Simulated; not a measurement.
C₂H₃BrFNSi, SMILES F[Si]1(CBr)C=N1, a geometry optimisation

With the program's Python interface.

The cells in order, each with its output:

```python
import itertools

import dft as az
from ase.data import atomic_numbers, covalent_radii
import numpy as np

GEOMETRY = '''
F    -1.55740   -0.94750    1.06700
Si   -0.66120   -0.06020    0.08700
C     0.88290   -0.87310   -0.28280
Br    0.72910   -2.27790   -1.59760
C    -0.90350    1.64950    0.05790
N    -0.16310    1.43070    1.06690
H     1.39050   -1.36130    0.60420
H     1.70160   -0.19230   -0.71700
H    -1.33040    2.58580   -0.30250
'''
```

```python
mol = az.Crystal.molecule()
for line in GEOMETRY.strip().splitlines():
    symbol, *xyz = line.split()
    mol = mol.atom(symbol, [float(v) for v in xyz])
```

```python
calculation = (
    mol.calculation()
    .basis(gaussian='def2-SVP')
    .functional('PBE', dispersion='d4')
)
symbols = [site.symbol for site in mol.cartesian_sites]
start = np.array([site.position_ang for site in mol.cartesian_sites], dtype=float)
rep = calculation.relax(force_tolerance=0.005, max_steps=100).run(threads=1).report
end = np.array(rep['positions_ang'])
```

    

```python
print(f'E = {rep["free_energy_ev"]:.6f} eV = {rep["free_energy_ev"] / 27.211386246:.7f} Ha')
print('converged:', rep['converged'], ' doubts:', rep['published_state_doubts'] or 'none')
```

    E = -84216.542263 eV = -3094.9008442 Ha
    converged: True  doubts: none

```python
radius = [covalent_radii[atomic_numbers[s]] for s in symbols]
span = lambda where, i, j: np.linalg.norm(where[i] - where[j])
bonded = [(i, j) for i, j in itertools.combinations(range(len(symbols)), 2) if min(span(start, i, j), span(end, i, j)) < 1.2 * (radius[i] + radius[j])]
print('pair        before    after (A)')
for i, j in bonded:
    print(f'{symbols[i]}{i}-{symbols[j]}{j}'.ljust(10), f'{span(start, i, j):8.4f} {span(end, i, j):8.4f}')

charges = rep['charge_distribution']
dipole = np.array(charges['dipole_moment_e_ang']) * 4.803205
print('dipole (D): {:.3f} {:.3f} {:.3f}, length {:.3f}'.format(*dipole, np.linalg.norm(dipole)))
print('atom  Mulliken   Lowdin')
for symbol, m, l in zip(symbols, charges['mulliken_charges_e'], charges['lowdin_charges_e']):
    print(f'{symbol:4s} {m:9.3f} {l:8.3f}')
```

    pair        before    after (A)
    F0-Si1       1.5971   1.6311
    Si1-C2       1.7838   1.8655
    Si1-C4       1.7270   1.7781
    Si1-N5       1.8523   1.8081
    C2-Br3       1.9302   1.9691
    C2-H6        1.1326   1.1071
    C2-H7        1.1499   1.1063
    C4-N5        1.2705   1.3038
    C4-H8        1.0903   1.1121
    dipole (D): 0.926 0.357 -0.983, length 1.397
    atom  Mulliken   Lowdin
    F       -0.273    0.018
    Si       0.581    0.053
    C       -0.284   -0.202
    Br      -0.090    0.145
    C        0.012   -0.101
    N       -0.239    0.046
    H        0.122    0.021
    H        0.118    0.021
    H        0.053    0.000

What to keep in mind:
- Total energies depend on the basis set; only differences at equal settings carry meaning.
- The end point is the stationary point reached from this start; no frequency run checks that it is a minimum, and the basis set is modest.
- The Löwdin charges here are taken after orthogonalising the functions within each atom; they differ from plain Löwdin charges, and their signs can be unphysical.
- Run time: 60 s on 1 thread of Intel(R) Xeon(R) Platinum 8259CL CPU @ 2.50GHz (Skylake/Cascade Lake), on a shared host, peak memory 0.26 GiB.

(Lines on the test bed's own set-up are left out of the output.)
